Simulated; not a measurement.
# Ni2F3: one candidate structure, part 3 of 3

Aim: relax Ni2F3 from this start, A-type sesquioxide type (P-3m1, No. 164), and see where it ends.

DFT PBE, scalar-relativistic, plane waves, PAW. The steps go on from the part before.

**4. Relaxing cell and atoms**

File input.yaml:

```yaml
crystal:
  lattice:
    - [3.2338757666, 0.0, 0.0]
    - [-1.6169378833, 2.8006185666, 0.0]
    - [0.0, 0.0, 6.9719913801]
  atoms:
    - { symbol: Ni, position: [0.3333333333, 0.6666666667, 0.1959140957], spin: 1.45 }
    - { symbol: Ni, position: [0.6666666667, 0.3333333333, 0.8040859043], spin: 1.45 }
    - { symbol: F, position: [0.0, 0.0, 0.0] }
    - { symbol: F, position: [0.3333333333, 0.6666666667, 0.6918862693] }
    - { symbol: F, position: [0.6666666667, 0.3333333333, 0.3081137307] }
basis:
  ecutwfc: 420
kpoints:
  mp_grid: { grid: [12, 12, 6] }
hamiltonian:
  xc: pbe
scf:
  occupations: { method: gaussian, width: 0.1 }
output:
  forces: true
  stress: true
  eigenvalues: true
  populations: true
magnetization:
  spin_polarized: true
relax:
  adjacent_minimum: "off"
  f_tol: 0.01
  max_steps: 80
  cell: { stress_tol: 0.05 }
```

Command:

```
$ dft run input.yaml --threads 1 --pin off --max-ram 2560MiB --backend cpu --events-out ev --progress --plain --runs-dir out
```

Output:

```text
Warning: RAYON_NUM_THREADS=1 ignored (pool sized by the plan → 1); use --threads N
Engine: dft, x86_64-unknown-linux-gnu
Pseudopotentials: kind: paw
Pseudopotential: Ni, paw, valence charge 18, recommended cutoff 420 eV (normal), Ni.paw
Pseudopotential: F, paw, valence charge 7, recommended cutoff 420 eV (normal), F.paw
Functional definition: PBE
  parameter kappa = 0.804
  parameter beta = 0.06672455060314922
  exchange = pbe_x(kappa = kappa, mu = beta*pi^2/3)
  correlation = pbe_c(beta = beta)
Crystal: 5 atoms, lattice volume = 63.144 Å³
Basis set: ecut = 420 eV, 1259 PW (Γ), exchange–correlation on 48×48×96 points (8 copies of the dense FFT grid, shifted against one another)
Bands: 36, of which v1, the nominal top of the filled ones, is band 29 counted from 1 (28 counted from 0)
Symmetry: 12 space group operations
Space group: P-3m1 (ITA 164), of the structure as read, at distance tolerance 4.0e-5 Å
Magnetic group: BNS 164.85 (UNI 1315), of the structure as read, at distance tolerance 4.0e-5 Å
k-points: 100 of 864
Non-local potential: Ni, projectors of the file, l = 0: 3, l = 1: 2, l = 2: 3, l = 3: 1
Non-local potential: F, projectors of the file, l = 0: 2, l = 1: 2, l = 2: 1
PAW form: soft (Blöchl's): semilocal exchange-correlation on the pseudo side does not see the compensation charge
PAW one-centre angular grid: Ni, 590 points (default); XC on 64 Gauss nodes
PAW one-centre angular grid: F, 110 points (default); XC on 64 Gauss nodes
Initial density: superposition of atomic densities (chi_scale 0.1, normalization cell, long waves kept (reshape's long-wave potential 0.88 eV rms))
Starting moments: Σ|m| = 2.9 μB on 2 of 5 sites
Initial wavefunctions: pseudopotential atomic-orbital guess
Functional: x = pbe(κ = 0.804, μ = 0.2195149727645171), c = pbe(β = 0.06672455060314922)
SCF iter   1: F=—  HF=-14113.469087 eV  |F-HF|=—  |Δ(HF+E_count)|=         —  Δρ=3.38e-1 (↑1.76e-1 ↓3.38e-1)  dr2=1.39e2  dr2_m=3.97e0  M=2.315 μB ∫|m|=2.317 μB  β_m=0.30  ethr=3.10e-3  ⟨swp⟩=5.5  Hψ=26984  notcnv=0  defer=8
Mixer restart at iter 1: flushing history
preconditioner: auto → Kerker (q_TF=auto, 2.682 Å⁻¹)  [metal: Δε(μ)=0.002 eV  Ē_g=12.553 eV  σ=0.100 eV  W_gap=0.01  n_scr=22 (ndim 8)  ℏωp=29.9 eV  f_vac=0.141  D(μ)=7.19/eV (n_scr^D=100)]
spin=Collinear: Kerker preconditioning applied to the charge; magnetization (m = ρ↑ − ρ↓) channel mixes plain (no charge-response kernel on spin).
SCF iter   2: F=—  HF=-14104.079686 eV  |F-HF|=—  |Δ(HF+E_count)|=    9.39e0  Δρ=6.15e-2 (↑5.76e-2 ↓6.15e-2)  dr2=7.74e0  dr2_m=5.00e-1  M=3.000 μB ∫|m|=3.019 μB  β_m=0.32  ethr=3.10e-3  ⟨swp⟩=4.0  Hψ=19566  notcnv=0  defer=377
SCF iter   3: F=—  HF=-14103.179030 eV  |F-HF|=—  |Δ(HF+E_count)|=   9.01e-1  Δρ=4.20e-2 (↑4.10e-2 ↓4.20e-2)  dr2=4.02e0  dr2_m=2.65e-1  M=3.000 μB ∫|m|=3.032 μB  β_m=0.56  ethr=3.10e-3  ⟨swp⟩=2.2  Hψ=10508  notcnv=0  defer=395
SCF iter   4: F=—  HF=-14102.133932 eV  |F-HF|=—  |Δ(HF+E_count)|=    1.05e0  Δρ=2.05e-2 (↑1.25e-2 ↓2.05e-2)  dr2=6.26e-1  dr2_m=2.32e-2  M=3.000 μB ∫|m|=3.075 μB  β_m=0.65  ethr=3.10e-3  ⟨swp⟩=3.0  Hψ=12425  notcnv=0  defer=372
SCF iter   5: F=—  HF=-14102.175578 eV  |F-HF|=—  |Δ(HF+E_count)|=   4.16e-2  Δρ=1.23e-2 (↑6.42e-3 ↓1.23e-2)  dr2=3.73e-1  dr2_m=1.16e-2  M=3.003 μB ∫|m|=3.082 μB  β_m=0.83  ethr=1.10e-3  ⟨swp⟩=3.1  Hψ=13222  notcnv=0  defer=366
SCF iter   6: F=—  HF=-14102.156987 eV  |F-HF|=—  |Δ(HF+E_count)|=   1.86e-2  Δρ=5.23e-3 (↑5.23e-3 ↓4.57e-3)  dr2=1.27e-1  dr2_m=2.93e-4  M=3.009 μB ∫|m|=3.086 μB  β_m=0.91  ethr=6.54e-4  ⟨swp⟩=3.0  Hψ=11085  notcnv=0  defer=366
SCF iter   7: F=—  HF=-14102.144068 eV  |F-HF|=—  |Δ(HF+E_count)|=         —  Δρ=4.65e-3 (↑4.65e-3 ↓4.00e-3)  dr2=5.92e-2  dr2_m=1.10e-3  M=3.019 μB ∫|m|=3.096 μB  β_m=0.91  ethr=2.23e-4  ⟨swp⟩=2.1  Hψ=12873  notcnv=0  defer=351
Mixer restart at iter 7: flushing history
SCF iter   8: F=—  HF=-14102.153694 eV  |F-HF|=—  |Δ(HF+E_count)|=   9.63e-3  Δρ=5.38e-3 (↑4.05e-3 ↓5.38e-3)  dr2=4.96e-2  dr2_m=4.80e-4  M=3.005 μB ∫|m|=3.081 μB  β_m=0.75  ethr=1.04e-4  ⟨swp⟩=2.1  Hψ=13125  notcnv=0  defer=351
SCF iter   9: F=—  HF=-14102.142896 eV  |F-HF|=—  |Δ(HF+E_count)|=   1.08e-2  Δρ=1.95e-3 (↑1.95e-3 ↓1.58e-3)  dr2=2.30e-2  dr2_m=3.52e-5  M=3.015 μB ∫|m|=3.091 μB  β_m=0.73  ethr=8.70e-5  ⟨swp⟩=2.3  Hψ=12703  notcnv=0  defer=350
SCF iter  10: F=—  HF=-14102.140485 eV  |F-HF|=—  |Δ(HF+E_count)|=   2.41e-3  Δρ=1.02e-3 (↑9.69e-4 ↓1.02e-3)  dr2=1.34e-2  dr2_m=5.75e-6  M=3.011 μB ∫|m|=3.087 μB  β_m=0.76  ethr=4.03e-5  ⟨swp⟩=2.4  Hψ=9818  notcnv=0  defer=350
SCF iter  11: F=—  HF=-14102.138612 eV  |F-HF|=—  |Δ(HF+E_count)|=   1.87e-3  Δρ=9.97e-4 (↑3.66e-4 ↓9.97e-4)  dr2=1.85e-3  dr2_m=9.45e-5  M=3.012 μB ∫|m|=3.088 μB  β_m=0.88  ethr=2.35e-5  ⟨swp⟩=2.0  Hψ=11187  notcnv=0  defer=350
SCF iter  12: F=—  HF=-14102.138473 eV  |F-HF|=—  |Δ(HF+E_count)|=   1.39e-4  Δρ=1.77e-4 (↑1.77e-4 ↓1.50e-4)  dr2=7.96e-5  dr2_m=6.11e-7  M=3.013 μB ∫|m|=3.089 μB  β_m=0.92  ethr=3.25e-6  ⟨swp⟩=2.0  Hψ=10606  notcnv=0  defer=350
SCF iter  13: F=—  HF=-14102.138594 eV  |F-HF|=—  |Δ(HF+E_count)|=   1.20e-4  Δρ=8.28e-5 (↑5.56e-5 ↓8.28e-5)  dr2=6.57e-6  dr2_m=2.03e-7  M=3.013 μB ∫|m|=3.088 μB  β_m=0.96  ethr=1.40e-7  ⟨swp⟩=2.0  Hψ=10316  notcnv=0  defer=350
SCF iter  14: F=—  HF=-14102.138596 eV  |F-HF|=—  |Δ(HF+E_count)|=   2.50e-6  Δρ=2.65e-5 (↑2.51e-5 ↓2.65e-5)  dr2=1.15e-6  dr2_m=3.55e-9  M=3.013 μB ∫|m|=3.088 μB  β_m=0.91  ethr=1.15e-8  ⟨swp⟩=2.0  Hψ=10801  notcnv=0  defer=350
SCF iter  15: F=—  HF=-14102.138596 eV  |F-HF|=—  |Δ(HF+E_count)|=   9.00e-8  Δρ=7.12e-6 (↑7.01e-6 ↓7.12e-6)  dr2=7.91e-8  dr2_m=6.13e-10  M=3.013 μB ∫|m|=3.088 μB  β_m=0.95  ethr=2.02e-9  ⟨swp⟩=2.0  Hψ=11307  notcnv=0  defer=350
SCF iter  16: F=-14102.138596 eV  HF=-14102.138596 eV  |F-HF|=2.47e-9  |Δ(HF+E_count)|=   5.74e-8  Δρ=4.18e-6 (↑3.55e-6 ↓4.18e-6)  dr2=2.15e-8  dr2_m=3.00e-10  M=3.013 μB ∫|m|=3.088 μB  ethr=1.39e-10  ⟨swp⟩=8.2  Hψ=33171  notcnv=0
SCF 1 converged in 16 iterations: F = -14102.138596 eV  dr2 = 2.15e-8
relax step   1: F+E_penalty+E_count = -14102.13859617 eV  Δ(F+E_penalty+E_count) = +0.000e0 eV  max|allowed force component| = 1.076e-2 eV/Å  Δτ_max = 0.0000 Å  P = +0.064 GPa  Ω = 63.144 Å³  (16 SCF iters, dr2 threshold 1.00e-7 eV, accepted)
[... from here on, the SCF cycles and remarks between the steps are left out ...]
relax step   2: F+E_penalty+E_count = -14102.13731055 eV  Δ(F+E_penalty+E_count) = +1.286e-3 eV  max|allowed force component| = 1.523e-3 eV/Å  Δτ_max = 0.0159 Å  P = -0.007 GPa  Ω = 63.565 Å³  energy of the carried Pulay correction = -1.713e-3 eV  (9 SCF iters, dr2 threshold 6.43e-8 eV, accepted)
relax step   3: F+E_penalty+E_count = -14102.13679767 eV  Δ(F+E_penalty+E_count) = +5.129e-4 eV  max|allowed force component| = 1.021e-3 eV/Å  Δτ_max = 0.0048 Å  P = -0.018 GPa  Ω = 63.703 Å³  energy of the carried Pulay correction = -2.273e-3 eV  (9 SCF iters, dr2 threshold 1.15e-8 eV, accepted)
relax step   4: F+E_penalty+E_count = -14102.13675343 eV  Δ(F+E_penalty+E_count) = +4.423e-5 eV  max|allowed force component| = 6.882e-4 eV/Å  Δτ_max = 0.0002 Å  P = -0.008 GPa  Ω = 63.716 Å³  energy of the carried Pulay correction = -2.326e-3 eV  (10 SCF iters, accepted)
relax step   5: F+E_penalty+E_count = -14102.13939917 eV  Δ(F+E_penalty+E_count) = -2.646e-3 eV  max|allowed force component| = 6.049e-4 eV/Å  Δτ_max = 0.0000 Å  P = +0.067 GPa  Ω = 63.716 Å³  stress off target by 1.63e-1 GPa  SCF on the basis re-selected at this cell (its energy is not comparable with the rows above)  (12 SCF iters)
relax step   6: F+E_penalty+E_count = -14102.13495119 eV  Δ(F+E_penalty+E_count) = +4.448e-3 eV  max|allowed force component| = 4.705e-2 eV/Å  Δτ_max = 0.0035 Å  P = -0.788 GPa  Ω = 64.458 Å³  energy of the carried Pulay correction = -3.032e-3 eV  (9 SCF iters, dr2 threshold 6.66e-8 eV, rejected (line search))
relax step   7: F+E_penalty+E_count = -14102.13867020 eV  Δ(F+E_penalty+E_count) = +7.290e-4 eV  max|allowed force component| = 1.480e-3 eV/Å  Δτ_max = 0.0051 Å  P = +0.010 GPa  Ω = 63.933 Å³  energy of the carried Pulay correction = -9.059e-4 eV  (12 SCF iters, accepted)
relax step   8: F+E_penalty+E_count = -14102.13814326 eV  Δ(F+E_penalty+E_count) = +5.269e-4 eV  max|allowed force component| = 4.447e-4 eV/Å  Δτ_max = 0.0047 Å  P = +0.001 GPa  Ω = 64.068 Å³  energy of the carried Pulay correction = -1.462e-3 eV  (11 SCF iters, accepted)
relax step   9: F+E_penalty+E_count = -14102.13973529 eV  Δ(F+E_penalty+E_count) = -1.592e-3 eV  max|allowed force component| = 3.626e-4 eV/Å  Δτ_max = 0.0000 Å  P = +0.045 GPa  Ω = 64.068 Å³  stress off target by 8.99e-2 GPa  SCF on the basis re-selected at this cell (its energy is not comparable with the rows above)  (11 SCF iters)
relax step  10: F+E_penalty+E_count = -14102.13889092 eV  Δ(F+E_penalty+E_count) = +8.444e-4 eV  max|allowed force component| = 1.807e-4 eV/Å  Δτ_max = 0.0067 Å  P = +0.018 GPa  Ω = 64.289 Å³  energy of the carried Pulay correction = -9.289e-4 eV  (9 SCF iters, dr2 threshold 2.02e-8 eV, accepted)
relax step  11: F+E_penalty+E_count = -14102.13980507 eV  Δ(F+E_penalty+E_count) = -9.141e-4 eV  max|allowed force component| = 1.836e-4 eV/Å  Δτ_max = 0.0000 Å  P = +0.031 GPa  Ω = 64.289 Å³  stress off target by 5.84e-2 GPa  SCF on the basis re-selected at this cell (its energy is not comparable with the rows above)  (9 SCF iters)
relax step  12: F+E_penalty+E_count = -14102.13908280 eV  Δ(F+E_penalty+E_count) = +7.223e-4 eV  max|allowed force component| = 7.827e-6 eV/Å  Δτ_max = 0.0055 Å  P = +0.008 GPa  Ω = 64.473 Å³  energy of the carried Pulay correction = -7.619e-4 eV  (9 SCF iters, dr2 threshold 8.54e-9 eV, accepted)
relax step  13: F+E_penalty+E_count = -14102.13988258 eV  Δ(F+E_penalty+E_count) = -7.998e-4 eV  max|allowed force component| = 2.347e-5 eV/Å  Δτ_max = 0.0000 Å  P = +0.013 GPa  Ω = 64.473 Å³  stress off target by 3.26e-2 GPa  SCF on the basis re-selected at this cell (its energy is not comparable with the rows above)  (8 SCF iters)
basis re-selected at this cell: Δ(F+E_penalty+E_count) = -7.998e-4 eV, ΔP = +0.005 GPa vs the last step (what re-selecting the basis moved, of the pressure what is left beyond the Pulay correction that the steps carried, after the strain that the cell walked since its last selection, with what the two solves' SCF thresholds leave and, on support functions, any second-order correction that the steps lacked; it is no measure of the basis error at this ecutwfc). This SCF's stress stands 3.26e-2 GPa from its target on what of the cell is left free (relax.cell.stress_tol is 5.00e-2 GPa) and its largest allowed force component is 2.35e-5 eV/Å (relax.f_tol is 1.00e-2 eV/Å): within both
SCF converged after 8 iterations
Magnetization: 3.0114 μB (30.0057 up, 26.9943 down)
Absolute magnetization: 3.0865 μB (∫|ρ↑−ρ↓|, with the PAW one-centre terms)
Spin contamination: 0.0094 ħ² per cell (⟨S²⟩ above its minimum at these occupations)
Per-site moments (μB) at R_I (Å): [(1.315275593331872, 0.8346805080650751), (1.3152755933318718, 0.8346805080650753), (0.08191969646879951, 0.9545159065552977), (0.0949089278306502, 0.8346805080650753), (0.09490892783064976, 0.8346805080650751)]
Free energy (F): -14102.139883 eV
Harris-Foulkes:  -14102.139883 eV  (|F-HF|=2.91e-11)
Internal energy: -14102.117284 eV  (E = F + TS)
E sigma→0 (E₀):  -14102.128583 eV
Entropy (-TS):   -0.022599 eV (-4.520 meV/atom)
Fermi energy:    7.886920 eV
--- Per-component energies (eV) ---
  E_band       = -1026.739435
  E_kinetic    = 1173.613469
  E_local      = -11949.467112  (includes V_loc(G=0)·N_el)
  E_nonlocal   = 1525.918794
  E_hartree    = 5012.542414
  E_xc         = -399.704400
  E_vxc        = -512.938221  (∫ρ·V_xc dr)
  E_paw        = -3883.962506  (= ΣΔE_a)
  E_vpaw       = -1288.959199  (= ΣTr[D̂ρ^β])
  E_aug_tail   = 0.007523  (compensation charges beyond the density's cutoff)
  E_ewald      = -5581.065466
  E_smearing   = -0.022599  (= −TS)
  E_closure    = -0.000000  (closes the sum)
  Σ components = -14102.139883   (vs F -14102.139883, Δ=0.00e0)
--- Forces (eV/Å), atoms counted from 1 ---
  atom   1  Ni     0.00000000     0.00000000    -0.00001497
  atom   2  Ni     0.00000000    -0.00000000     0.00001497
  atom   3  F      0.00000000     0.00000000     0.00000000
  atom   4  F     -0.00000000     0.00000000     0.00002347
  atom   5  F      0.00000000    -0.00000000    -0.00002347
  max |Σ_I F_I| component: 1.62e-17 eV/Å
--- Stress (GPa, compression-positive) ---
        0.002554      -0.000000       0.000000
       -0.000000       0.002554      -0.000000
        0.000000      -0.000000       0.032586
  P = ⅓ Tr σ = 0.0126 GPa (0.126 kbar)
--- Band table (eV; the first three rows and the last of 200) ---
  k-point 0 ↑: bands = ["-96.3017", "-96.3015", "-56.8229", "-56.8229", "-56.8225", "-56.8225", "-56.5262", "-56.5230", "-17.4258", "-16.9564", "-16.8091", "0.0417", "0.7202", "0.7202", "1.0538", "1.0538", "1.1391", "1.9863", "1.9863", "2.5171", "5.4831", "5.4831", "5.7331", "5.7331", "5.7956", "6.1534", "6.1534", "6.2450", "6.4469", "6.4469", "7.6879", "11.0262", "11.8239", "18.2550", "18.5490", "20.4394"]
[... 3 lines left out ...]
--- Relaxed structure (9 steps of the walk, 8 accepted, 4 SCFs on fresh bases) ---
  F+E_penalty+E_count = -14102.13988258 eV   max|allowed force component| = 2.347e-5 eV/Å   (the final SCF, on the basis selected at the relaxed cell)
  cell:  # Å, volume = 64.4731 Å³
    - [3.2308302104861446, 4.900710378841205e-33, 9.132242237299296e-18]
    - [-1.6154151052430723, 2.7979810375952265, -4.566121118649648e-18]
    - [1.968842304226933e-17, -4.94558157662694e-33, 7.132136191399252]
  atoms:
    - { symbol: Ni, position: [0.33333333333333326, 0.6666666666666665, 0.19199478263663014] }
    - { symbol: Ni, position: [0.6666666666666665, 0.33333333333333326, 0.8080052173633698] }
    - { symbol: F, position: [7.610168923711871e-35, -3.266480964243983e-35, -1.4851037792143765e-19] }
    - { symbol: F, position: [0.33333333333333326, 0.6666666666666665, 0.6980493770450679] }
    - { symbol: F, position: [0.6666666666666665, 0.33333333333333326, 0.3019506229549319] }
--- Löwdin populations: 5 sites ---
  site symbol       q [e]    m [muB]
     0     Ni     16.9916     1.3513
     1     Ni     16.9916     1.3513
     2      F      7.6196     0.0834
     3      F      7.5954     0.1186
     4      F      7.5954     0.1186
  spilling = 0.003621 (of n_electrons = 57.000000)
```

Run time: 3.4 min. Hardware: 1 thread of Intel Xeon 6975P-C (Granite Rapids), shared host; peak memory 0.64 GiB.

The steps of the relaxation:

```csv
step,E - E(step 1) (eV/cell),largest force component (eV/Å),pressure (GPa),volume (Å³)
1,0.0000,0.0108,0.06,63.14
2,0.0013,0.0015,-0.01,63.57
3,0.0018,0.0010,-0.02,63.70
4,0.0018,0.0007,-0.01,63.72
5,-0.0008,0.0006,0.07,63.72
6,0.0036,0.0470,-0.79,64.46
7,-0.0001,0.0015,0.01,63.93
8,0.0005,0.0004,0.00,64.07
9,-0.0011,0.0004,0.05,64.07
10,-0.0003,0.0002,0.02,64.29
11,-0.0012,0.0002,0.03,64.29
12,-0.0005,0.0000,0.01,64.47
13,-0.0013,0.0000,0.01,64.47
```

Step 1 is the start. Steps 5, 9, 11, 13 each repeat the geometry before them on a plane-wave basis chosen anew, so the energy can jump there without any move. Step 6 was tried and not accepted. The walk judges its steps with a correction for the finite basis (Pulay term) that this column leaves out, so accepted steps can climb here and lower ones be refused.

|  | before | after | change |
| --- | --- | --- | --- |
| a (Å) | 3.234 | 3.231 | -0.1 % |
| b (Å) | 3.234 | 3.231 | -0.1 % |
| c (Å) | 6.972 | 7.132 | +2.3 % |
| volume (Å³/atom) | 12.63 | 12.89 | +2.1 % |
| shortest distance (Å) | 2.024 | 2.023 | 0.0 % |
| space group (0.01 Å) | P-3m1 | P-3m1 | same |

Forces and stress were held to the start's 12 operations: a distortion of lower symmetry was not tested.

Site by site:

| atom | moment in the atom's sphere (μB) | Löwdin electrons |
| --- | --- | --- |
| Ni1 | 1.32 | 16.99 |
| Ni2 | 1.32 | 16.99 |
| F3 | 0.08 | 7.62 |
| F4 | 0.09 | 7.60 |
| F5 | 0.09 | 7.60 |

The Löwdin counts miss 0.21 of the 57 electrons, which the atomic orbitals do not span, so they are no charges.

**5. The same system, input altered**

File input.yaml:

```yaml
crystal:
  lattice:
    - [3.2308302105, 0.0, 0.0]
    - [-1.6154151052, 2.7979810376, 0.0]
    - [0.0, 0.0, 7.1321361914]
  atoms:
    - { symbol: Ni, position: [0.3333333333, 0.6666666667, 0.1919947826], spin: 1.45 }
    - { symbol: Ni, position: [0.6666666667, 0.3333333333, 0.8080052174], spin: 1.45 }
    - { symbol: F, position: [0.0, 0.0, 0.0] }
    - { symbol: F, position: [0.3333333333, 0.6666666667, 0.698049377] }
    - { symbol: F, position: [0.6666666667, 0.3333333333, 0.301950623] }
basis:
  ecutwfc: 420
kpoints:
  mp_grid: { grid: [12, 12, 6] }
hamiltonian:
  xc: pbe
scf:
  occupations: { method: gaussian, width: 0.1 }
  max_iter: 75
output:
  forces: true
  eigenvalues: true
  stress: true
magnetization:
  spin-polarized: true
```

Command:

```
$ dft run input.yaml --threads 1 --pin off --max-ram 2560MiB --backend cpu --events-out ev --progress --plain --runs-dir out
```

Output:

```text
Error: YAML parse error: error: line 26 column 3: unknown field `spin-polarized`, expected one of spin_polarized, noncollinear, spin_orbit, initial_magnetization, per_species, retry_lost_moments, magnetic_field, spin_locking, spin_spiral
  --> <input>:26:3
   |
24 |   stress: true
25 | magnetization:
26 |   spin-polarized: true
   |   ^ unknown field `spin-polarized`, expected one of spin_polarized, noncollinear, spin_orbit, initial_magnetization, per_species, retry_lost_moments, magnetic_field, spin_locking, spin_spiral
```

Wall time 0.02 s (1 thread of Intel Xeon 6975P-C (Granite Rapids), shared host); peak memory 0.027 GiB.

**6. What went wrong**

The run ended at the input check. It says: «line 26 column 3: unknown field `spin-polarized`, expected one of spin_polarized, noncollinear, spin_orbit, initial_magnetization, ...»

Look at the input: magnetization.spin-polarized is true. A key is misspelt, and the program accepts no key that it doesn't know.

Fix: write the keyword in its listed form.

**7. Results**

The summary covers parts 1 to 3. Changes of volume or cell count from the first structure of part 1.

Formation energies count from the elements, computed with the same settings in runs not shown here.

```
                          quantity                                                                       value
                              cell  a = 3.231 Å, b = 3.231 Å, c = 7.132 Å, α = 90.00°, β = 90.00°, γ = 120.00°
                       space group                                                             P-3m1 (No. 164)
                            volume                                                               12.89 Å³/atom
                   gap on the mesh                                                                none (metal)
formation energy from the elements                                                              -1.181 eV/atom
                    largest moment                                                                     1.32 μB
```

In words: The space group stayed P-3m1, and from the first guess the volume went from 10.03 to 12.89 Å³/atom. With -1.18 eV/atom it lies under the elements, which doesn't yet make it stable against other compounds of them. Layers here are held mostly by dispersion, which this level lacks, so their spacing and the stiffness across them are unreliable there.
